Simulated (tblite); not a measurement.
# C2H5FSi (SMILES F/C=C\[SiH3]): GFN2-xTB

What is the energy change on altering one bond length of C2H5FSi at GFN2-xTB? 

The calculation is run with tblite 0.8.0.

14 further runs of the same task are left out: 14 set aside as unsound or not needed.

## (1) The structure to begin with

The species is C2H5FSi (9 atoms), meant as a singlet with charge 0. As SMILES, `F/C=C\[SiH3]`. Geometry: optimised at GFN2-xTB.

Bond lengths: F1–C2 1.346 Å, C2–C3 1.319 Å, C3–Si4 1.886 Å, C2–H5 1.083 Å, C3–H6 1.080 Å, Si4–H7 1.458 Å, Si4–H8 1.466 Å, Si4–H9 1.466 Å. Some angles: F1–C2–C3 122.3°, C2–C3–Si4 125.4°, F1–C2–H5 110.7°, C3–C2–H5 127.0°, C2–C3–H6 116.0°, Si4–C3–H6 118.5°, C3–Si4–H7 110.5°, C3–Si4–H8 107.2°, C3–Si4–H9 107.3°, H7–Si4–H8 110.9°.

## (2) The harmonic vibrations at GFN2-xTB

File geom.xyz:

```xyz
9

F     -0.363696     0.880680    -1.894990
C      0.641443     0.978297    -1.005098
C      0.641369     0.314638     0.134393
Si    -0.717229    -0.856998     0.717029
H      1.406000     1.656289    -1.364879
H      1.498800     0.468326     0.772548
H     -1.776057    -0.947361    -0.281530
H     -0.095502    -2.165703     0.940130
H     -1.235127    -0.328167     1.982397
```

File calc.py:

```python
import json
import numpy as np
from tblite.interface import Calculator
from tblite.interface import symbols_to_numbers
from ase.data import atomic_masses

symbols = list(map(str, np.loadtxt("geom.xyz", skiprows=2, usecols=0, dtype=str, ndmin=1)))
numbers = np.array(symbols_to_numbers(symbols))
positions = np.loadtxt("geom.xyz", skiprows=2, usecols=(1, 2, 3), ndmin=2) / 0.529177210903

calc = Calculator("GFN2-xTB", numbers, positions, charge=0, uhf=0)
calc.set("verbosity", 0)
calc.set("accuracy", 0.01)
wfn = calc.singlepoint()
h = 0.005  # bohr
n = positions.size
H, D = np.zeros((n, n)), np.zeros((n, 3))
for a in range(n):
    g, d = [], []
    for sign in (1, -1):
        x = positions.ravel().copy()
        x[a] += sign * h
        calc.update(x.reshape(-1, 3))
        y = calc.singlepoint()
        g.append(y.get('gradient').ravel())
        d.append(y.get('dipole'))
    H[a], D[a] = (g[0] - g[1]) / (2 * h), (d[0] - d[1]) / (2 * h)
mass = np.repeat(atomic_masses[numbers], 3)
H = (H + H.T) / 2 / np.sqrt(np.outer(mass, mass))
# project out translations and rotations
com = positions - atomic_masses[numbers] @ positions / atomic_masses[numbers].sum()
T = [np.tile(v, len(numbers)) for v in np.eye(3)] + [np.cross(com, v).ravel() for v in np.eye(3)]
U, sv, _ = np.linalg.svd((np.array(T) * np.sqrt(mass)).T)
Q = U[:, (sv > 1e-3 * sv.max()).sum():]
w, V = np.linalg.eigh(Q.T @ H @ Q)
freq = np.sign(w) * np.sqrt(np.abs(w)) * 5140.487
inten = (((Q @ V).T / np.sqrt(mass)) @ D) ** 2
inten = inten.sum(axis=1) * 974.88
print(f"E = {wfn.get('energy'):.8f} Eh, max gradient {np.abs(wfn.get('gradient')).max():.2e} Eh/bohr")
print("mode   frequency/cm^-1   IR/(km/mol)")
for i, (v, s) in enumerate(zip(freq, inten), 1):
    print(f"{i:4d} {v:14.2f} {s:14.3f}")
zpe = freq[freq > 0].sum() / 2 / 219474.63
print(f"imaginary modes: {(freq < -10).sum()}, zero-point energy {zpe:.6f} Eh = {zpe * 27.211386:.4f} eV")
out = {k: np.asarray(wfn.get(k)).tolist() for k in ("energy", "gradient", "charges", "dipole", "orbital-energies", "orbital-occupations")}
out.update(symbols=symbols, positions=(positions * 0.529177210903).tolist(), frequencies=freq.tolist(), intensities=inten.tolist(), zpe=zpe)
json.dump(out, open("results.json", "w"))
```

On the command line:

```bash
$ python calc.py
```

Standard output:

```text
E = -13.25334573 Eh, max gradient 2.49e-05 Eh/bohr
mode   frequency/cm^-1   IR/(km/mol)
   1          32.67          0.155
   2         168.09          4.488
   3         307.70          5.209
   4         489.21         31.188
   5         564.38         90.404
   6         608.89         11.889
   7         740.16          0.947
   8         764.72         25.569
   9         778.37        172.335
  10         778.78        189.760
  11         790.00        438.674
  12         888.33          0.009
  13        1010.08        148.320
  14        1193.85         18.189
  15        1298.05          9.770
  16        1683.72        154.194
  17        2244.40        419.860
  18        2248.79        201.558
  19        2316.27        252.134
  20        3035.23         38.072
  21        3078.82         22.019
imaginary modes: 0, zero-point energy 0.057001 Eh = 1.5511 eV
```

It took 0.56 s on 1 thread of Intel Xeon at 2.70GHz, shared host.

## (3) The distorted shape: energy and forces at GFN2-xTB

File script.py:

```python
import json
import numpy as np
from ase import Atoms
from tblite.ase import TBLite
from ase.units import Debye

atoms = Atoms(
    symbols=["F", "C", "C", "Si", "H", "H", "H", "H", "H"],
    positions=[
        [-0.975864, 0.338801, -1.608735],
        [0.028756, 0.435231, -0.718595],
        [0.028686, -0.228209, 0.421095],
        [-1.329624, -1.399859, 1.003705],
        [1.406220, 1.655860, -1.363830],
        [0.886366, -0.073949, 1.058875],
        [-2.388294, -1.489169, 0.005245],
        [-0.706864, -2.708099, 1.227455],
        [-1.847094, -0.870679, 2.268985],
    ],
)
start = atoms.get_positions()

atoms.calc = TBLite(
    method="GFN2-xTB",
    multiplicity=1,
    accuracy=0.1,
    spin_polarization=1.0,
    verbosity=0,
)
print(f"Energy: {atoms.get_potential_energy():.6f} eV")
print(f"Dipole: {np.linalg.norm(atoms.get_dipole_moment()) / Debye:.4f} D")
for a, q in zip(atoms, atoms.get_charges()):
    print(f"{a.symbol}{a.index + 1} {q:+.4f}")
print("Forces (eV/angstrom):")
for a, F in zip(atoms, atoms.get_forces()):
    print(f"{a.symbol:<2} {F[0]:11.6f} {F[1]:11.6f} {F[2]:11.6f}")
json.dump(dict(energy=atoms.get_potential_energy(), forces=atoms.get_forces().tolist(), dipole=atoms.get_dipole_moment().tolist(), charges=atoms.get_charges().tolist(),
               symbols=atoms.get_chemical_symbols(), start=start.tolist(), final=atoms.positions.tolist()), open("results.json", "w"))
```

On the command line:

```bash
$ python script.py
```

Standard output:

```text
Energy: -357.600385 eV
Dipole: 2.2758 D
F1 -0.1802
C2 +0.1326
C3 -0.1522
Si4 +0.4663
H5 -0.0820
H6 +0.0559
H7 -0.0727
H8 -0.0839
H9 -0.0838
Forces (eV/angstrom):
F     0.960995    0.447809    0.237962
C     0.817898    0.806795   -0.514357
C     0.859131    1.062224   -0.923281
Si   -0.230854   -0.190981    0.082734
H    -2.408568   -2.114615    1.093638
H    -0.061060   -0.083432    0.078353
H     0.006817    0.013676   -0.020382
H     0.026138    0.031596   -0.018357
H     0.029502    0.026927   -0.016309
```

Wall time 0.37 s (1 thread of Intel Xeon at 2.70GHz, shared host).

## (4) Outcome

Level: GFN2-xTB.

```
                                                         quantity         value
                                        first shape: total energy  -13.25335 Eh
                                       first shape: dipole moment        1.74 D
                                         first shape: HOMO energy     -11.23 eV
                                         first shape: LUMO energy      -6.53 eV
                                       first shape: HOMO–LUMO gap       4.70 eV
                            first shape: largest force on an atom    0.001 eV/Å
                          first shape: lowest harmonic wavenumber       33 cm⁻¹
                         first shape: highest harmonic wavenumber     3079 cm⁻¹
                                   first shape: zero-point energy  149.7 kJ/mol
                                    distorted shape: total energy  -13.14157 Eh
                                   distorted shape: dipole moment        2.28 D
                        distorted shape: largest force on an atom    3.387 eV/Å
energy change with the C2–H5 bond stretched from 1.083 to 1.950 Å      3.042 eV
```

What this shows: With the C2–H5 bond stretched from 1.083 to 1.950 Å the energy rises by 3.04 eV (293 kJ/mol). All 21 modes (first shape) are real, so the shape is a minimum at this level.
